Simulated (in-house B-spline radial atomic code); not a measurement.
# Ho¹⁵⁺: excited configurations in jj coupling

Aim: the energies of several excited configurations of Ho¹⁵⁺ above a reference configuration, each from its own self-consistent run.

The numbers are computed with in-house B-spline radial atomic code version 1 (Dirac-Hartree-Fock, average of configuration, Fermi nucleus, basis-set limit), except any that are marked as measured or tabulated.

### 1 Starting point

- element: holmium (Z = 67)
- charge: +15
- electrons: 52
- configuration: 1s2 2s2 2p6 3s2 3p6 3d10 4s2 4p6 4d10 4f-4 5s2
- Hamiltonian: Dirac-Coulomb
- nucleus: Fermi, rms radius 5.202 fm

In configurations, a minus sign after the shell means j = l − 1/2 and a plus sign j = l + 1/2; the count of electrons follows.

Input settings:

```ini
Z = 67
electrons = 52.0
configuration = 1s2 2s2 2p6 3s2 3p6 3d10 4s2 4p6 4d10 4f-4 5s2
hamiltonian = dirac
method = hf
spin_polarised = False
nucleus = fermi
rms_radius = 5.2022
mass_number = 165
atomic_mass = 164.930329116
speed_of_light = 137.035999084
```

This reference run was done before. Its total energy is -12548.688812 hartree, and its levels are (the highest eight at most):

| orbital | occupation | energy (eV) | <r> (bohr) |
| --- | --- | --- | --- |
| 3d5/2 | 6 | -1739.57 | 0.2089 |
| 4s1/2 | 2 | -794.68 | 0.5078 |
| 4p1/2 | 2 | -710.42 | 0.5161 |
| 4p3/2 | 4 | -662.37 | 0.5418 |
| 4d3/2 | 4 | -524.43 | 0.5568 |
| 4d5/2 | 6 | -507.29 | 0.5668 |
| 4f5/2 | 4 | -345.81 | 0.5889 |
| 5s1/2 | 2 | -324.93 | 1.038 |

### 2 Run with 1s2 2s2 2p6 3s2 3p6 3d10 4s2 4p6 4d10 4f-3 5s2 5f-1

The settings differ from step 1 so:

```diff
@@ -2,3 +2,3 @@
 electrons = 52.0
-configuration = 1s2 2s2 2p6 3s2 3p6 3d10 4s2 4p6 4d10 4f-4 5s2
+configuration = 1s2 2s2 2p6 3s2 3p6 3d10 4s2 4p6 4d10 4f-3 5s2 5f-1
 hamiltonian = dirac
```

Main fields of the result record, rounded:

```text
status: converged
scf [iteration, energy, orbital gradient]:
  - [1, -12474.9369785, 2.97]
  - [2, -12532.8145313, 0.953]
  - [3, -12541.7418925, 0.316]
  - [4, -12542.7226338, 0.103]
  - [5, -12542.8240436, 0.0351]
  - [6, -12542.8390574, 0.00195]
  - [7, -12542.8390841, 0.000204]
  - [8, -12542.8390842, 1.23e-05]
  - [9, -12542.8390842, 3.95e-07]
energy [hartree]: {"total": -12542.8390842, "kinetic": 13806.1861925, "nuclear": -30280.886422, "coulomb": 4183.02368004, "exact_exchange": -251.162534797}
breit [hartree]: {"gaunt": 13.59325, "retardation": -1.431835, "frequency_dependence": -0.1996577}
qed [hartree]: {"self_energy": 9.630669, "uehling": -1.626075, "wichmann_kroll": 0.0553106}
recoil [hartree]: 0.02672246
total_with_corrections [hartree]: -12522.790696
orbitals [hartree, bohr; first row names the columns]:
  - ["name", "occ", "eps", "<r>"]
  - ["1s1/2", 2.0, -2069.7049, 0.020736]
  - ["2s1/2", 2.0, -362.1133, 0.087478]
  - ["2p1/2", 2.0, -344.46564, 0.073008]
  - ["2p3/2", 4.0, -312.91072, 0.080135]
  - ["3s1/2", 2.0, -93.62998, 0.22854]
  - ["3p1/2", 2.0, -85.946736, 0.21876]
  - ["3p3/2", 4.0, -79.163681, 0.23183]
  - ["3d3/2", 4.0, -66.228158, 0.20514]
  - ["3d5/2", 6.0, -64.660783, 0.20886]
  - ["4s1/2", 2.0, -29.808043, 0.50583]
  - ["4p1/2", 2.0, -26.676898, 0.51356]
  - ["4p3/2", 4.0, -24.925784, 0.53891]
  - ["4d3/2", 4.0, -19.775191, 0.5524]
  - ["4d5/2", 6.0, -19.213405, 0.56191]
  - ["4f5/2", 3.0, -13.276459, 0.57517]
  - ["5s1/2", 2.0, -12.216129, 1.025]
  - ["5f5/2", 1.0, -6.7659434, 1.42]
sum_r [bohr^k]: {"-1": 451.9693, "1": 19.54972, "2": 12.86909}
energy_minus_base [hartree]: 5.84972775
energy_minus_base_with_corrections [hartree]: 5.85259514
```

It took 1.3 s on 1 thread, shared host.

energy_minus_base is the energy less that of the reference run.

### 3 1s2 2s2 2p6 3s2 3p6 3d10 4s2 4p6 4d10 4f-3 4f+1 5s2

The settings differ from step 2 so:

```diff
@@ -2,3 +2,3 @@
 electrons = 52.0
-configuration = 1s2 2s2 2p6 3s2 3p6 3d10 4s2 4p6 4d10 4f-3 5s2 5f-1
+configuration = 1s2 2s2 2p6 3s2 3p6 3d10 4s2 4p6 4d10 4f-3 4f+1 5s2
 hamiltonian = dirac
```

Result record:

```text
status: converged
scf [iteration, energy, orbital gradient]:
  - [1, -12479.4730701, 2.96]
  - [2, -12536.8334926, 1.03]
  - [3, -12547.3364319, 0.324]
  - [4, -12548.443033, 0.102]
  - [5, -12548.5393033, 0.0401]
  - [6, -12548.5588927, 0.00223]
  - [7, -12548.5589275, 0.000298]
  - [8, -12548.5589278, 1.82e-05]
  - [9, -12548.5589278, 6.16e-07]
energy [hartree]: {"total": -12548.5589278, "kinetic": 13811.4057734, "nuclear": -30323.6538092, "coulomb": 4215.55131897, "exact_exchange": -251.862210993}
breit [hartree]: {"gaunt": 13.58703, "retardation": -1.431394, "frequency_dependence": -0.1995865}
qed [hartree]: {"self_energy": 9.629461, "uehling": -1.6259, "wichmann_kroll": 0.05530469}
recoil [hartree]: 0.0267046
total_with_corrections [hartree]: -12528.5173092
orbitals [hartree, bohr; first row names the columns]:
  - ["name", "occ", "eps", "<r>"]
  - ["1s1/2", 2.0, -2069.0556, 0.020736]
  - ["2s1/2", 2.0, -361.43057, 0.087474]
  - ["2p1/2", 2.0, -343.7899, 0.073004]
  - ["2p3/2", 4.0, -312.23184, 0.08013]
  - ["3s1/2", 2.0, -92.909569, 0.22857]
  - ["3p1/2", 2.0, -85.215882, 0.21876]
  - ["3p3/2", 4.0, -78.454756, 0.23189]
  - ["3d3/2", 4.0, -65.493129, 0.20512]
  - ["3d5/2", 6.0, -63.965578, 0.20896]
  - ["4s1/2", 2.0, -29.210353, 0.5078]
  - ["4p1/2", 2.0, -26.069179, 0.51604]
  - ["4p3/2", 4.0, -24.368583, 0.54175]
  - ["4d3/2", 4.0, -19.193409, 0.55705]
  - ["4d5/2", 6.0, -18.703759, 0.56643]
  - ["4f5/2", 3.0, -12.68751, 0.58909]
  - ["4f7/2", 1.0, -12.576918, 0.59413]
  - ["5s1/2", 2.0, -11.94273, 1.0383]
sum_r [bohr^k]: {"-1": 452.6077, "1": 18.85892, "2": 11.22363}
energy_minus_base [hartree]: 0.129884138
energy_minus_base_with_corrections [hartree]: 0.125981927
```

Run time: 1.4 s. Hardware: 1 thread, shared host.

### 4 Run with 1s2 2s2 2p6 3s2 3p6 3d10 4s2 4p6 4d10 4f+4 5s2

The settings differ from step 3 so:

```diff
@@ -2,3 +2,3 @@
 electrons = 52.0
-configuration = 1s2 2s2 2p6 3s2 3p6 3d10 4s2 4p6 4d10 4f-3 4f+1 5s2
+configuration = 1s2 2s2 2p6 3s2 3p6 3d10 4s2 4p6 4d10 4f+4 5s2
 hamiltonian = dirac
```

Result record:

```text
status: converged
scf [iteration, energy, orbital gradient]:
  - [1, -12479.4152308, 2.96]
  - [2, -12536.8698685, 1.02]
  - [3, -12547.2236666, 0.323]
  - [4, -12548.3168477, 0.102]
  - [5, -12548.4146941, 0.0406]
  - [6, -12548.4334991, 0.00259]
  - [7, -12548.4335385, 0.000282]
  - [8, -12548.4335387, 1.47e-05]
  - [9, -12548.4335387, 5.53e-07]
energy [hartree]: {"total": -12548.4335387, "kinetic": 13810.9885411, "nuclear": -30322.254987, "coulomb": 4215.1208879, "exact_exchange": -252.287980689}
breit [hartree]: {"gaunt": 13.57888, "retardation": -1.431429, "frequency_dependence": -0.1996315}
qed [hartree]: {"self_energy": 9.630178, "uehling": -1.625909, "wichmann_kroll": 0.055305}
recoil [hartree]: 0.0267057
total_with_corrections [hartree]: -12528.3994423
orbitals [hartree, bohr; first row names the columns]:
  - ["name", "occ", "eps", "<r>"]
  - ["1s1/2", 2.0, -2069.0771, 0.020736]
  - ["2s1/2", 2.0, -361.4543, 0.087474]
  - ["2p1/2", 2.0, -343.81181, 0.073003]
  - ["2p3/2", 4.0, -312.25644, 0.080132]
  - ["3s1/2", 2.0, -92.931398, 0.22856]
  - ["3p1/2", 2.0, -85.174032, 0.21861]
  - ["3p3/2", 4.0, -78.512317, 0.23196]
  - ["3d3/2", 4.0, -65.404103, 0.20474]
  - ["3d5/2", 6.0, -64.06471, 0.20921]
  - ["4s1/2", 2.0, -29.220389, 0.50772]
  - ["4p1/2", 2.0, -25.945676, 0.51602]
  - ["4p3/2", 4.0, -24.441511, 0.54154]
  - ["4d3/2", 4.0, -18.948389, 0.55783]
  - ["4d5/2", 6.0, -18.879066, 0.56558]
  - ["4f7/2", 4.0, -12.64182, 0.59277]
  - ["5s1/2", 2.0, -11.945074, 1.0381]
sum_r [bohr^k]: {"-1": 452.5868, "1": 18.86513, "2": 11.23138}
energy_minus_base [hartree]: 0.255273223
energy_minus_base_with_corrections [hartree]: 0.243848837
```

It took 1.2 s on 1 thread, shared host.

### 5 Configuration 1s2 2s2 2p6 3s2 3p6 3d10 4s2 4p6 4d10 4f-1 4f+3 5s2

The settings differ from step 4 so:

```diff
@@ -2,3 +2,3 @@
 electrons = 52.0
-configuration = 1s2 2s2 2p6 3s2 3p6 3d10 4s2 4p6 4d10 4f+4 5s2
+configuration = 1s2 2s2 2p6 3s2 3p6 3d10 4s2 4p6 4d10 4f-1 4f+3 5s2
 hamiltonian = dirac
```

Result record:

```text
status: converged
scf [iteration, energy, orbital gradient]:
  - [1, -12479.4092734, 2.96]
  - [2, -12536.6383541, 1.01]
  - [3, -12547.203902, 0.32]
  - [4, -12548.3159371, 0.101]
  - [5, -12548.4112785, 0.0404]
  - [6, -12548.4312339, 0.00232]
  - [7, -12548.4312717, 0.0003]
  - [8, -12548.431272, 1.82e-05]
  - [9, -12548.431272, 5.63e-07]
energy [hartree]: {"total": -12548.431272, "kinetic": 13811.0850986, "nuclear": -30322.5887491, "coulomb": 4214.64563004, "exact_exchange": -251.573251523}
breit [hartree]: {"gaunt": 13.58089, "retardation": -1.431418, "frequency_dependence": -0.1996167}
qed [hartree]: {"self_energy": 9.629944, "uehling": -1.625907, "wichmann_kroll": 0.05530492}
recoil [hartree]: 0.02670535
total_with_corrections [hartree]: -12528.3953677
orbitals [hartree, bohr; first row names the columns]:
  - ["name", "occ", "eps", "<r>"]
  - ["1s1/2", 2.0, -2069.072, 0.020736]
  - ["2s1/2", 2.0, -361.44857, 0.087474]
  - ["2p1/2", 2.0, -343.80665, 0.073003]
  - ["2p3/2", 4.0, -312.2504, 0.080131]
  - ["3s1/2", 2.0, -92.926397, 0.22856]
  - ["3p1/2", 2.0, -85.190242, 0.21866]
  - ["3p3/2", 4.0, -78.495374, 0.23194]
  - ["3d3/2", 4.0, -65.435965, 0.20486]
  - ["3d5/2", 6.0, -64.033873, 0.20913]
  - ["4s1/2", 2.0, -29.218508, 0.50774]
  - ["4p1/2", 2.0, -25.98828, 0.51602]
  - ["4p3/2", 4.0, -24.418556, 0.5416]
  - ["4d3/2", 4.0, -19.031406, 0.55755]
  - ["4d5/2", 6.0, -18.82193, 0.56584]
  - ["4f5/2", 1.0, -12.642093, 0.58971]
  - ["4f7/2", 3.0, -12.6215, 0.59318]
  - ["5s1/2", 2.0, -11.944716, 1.0382]
sum_r [bohr^k]: {"-1": 452.5918, "1": 18.86411, "2": 11.23046}
energy_minus_base [hartree]: 0.257539934
energy_minus_base_with_corrections [hartree]: 0.247923372
```

It took 1.4 s on 1 thread, shared host.

### 6 All configurations in order

| net move | configuration | energy above the reference (eV) | with Breit, QED, recoil (eV) | largest <r> (bohr) |
| --- | --- | --- | --- | --- |
| 4f5/2 → 4f7/2 | 1s2 2s2 2p6 3s2 3p6 3d10 4s2 4p6 4d10 4f-3 4f+1 5s2 | 3.534 | 3.428 | 1.04 |
| 4×4f5/2 → 4×4f7/2 | 1s2 2s2 2p6 3s2 3p6 3d10 4s2 4p6 4d10 4f+4 5s2 | 6.946 | 6.635 | 1.04 |
| 3×4f5/2 → 3×4f7/2 | 1s2 2s2 2p6 3s2 3p6 3d10 4s2 4p6 4d10 4f-1 4f+3 5s2 | 7.008 | 6.746 | 1.04 |
| 4f5/2 → 5f5/2 | 1s2 2s2 2p6 3s2 3p6 3d10 4s2 4p6 4d10 4f-3 5s2 5f-1 | 159.18 | 159.26 | 1.42 |

**Reading.** At the bottom stands 4f5/2 → 4f7/2 (3.534 eV), at the top 4f5/2 → 5f5/2 (159.18 eV). Two partly filled shells share a symmetry and can mix in the average, which may lower the energy, for: 4f5/2 → 5f5/2. These are averages over configurations, without correlation, not spectroscopic levels.
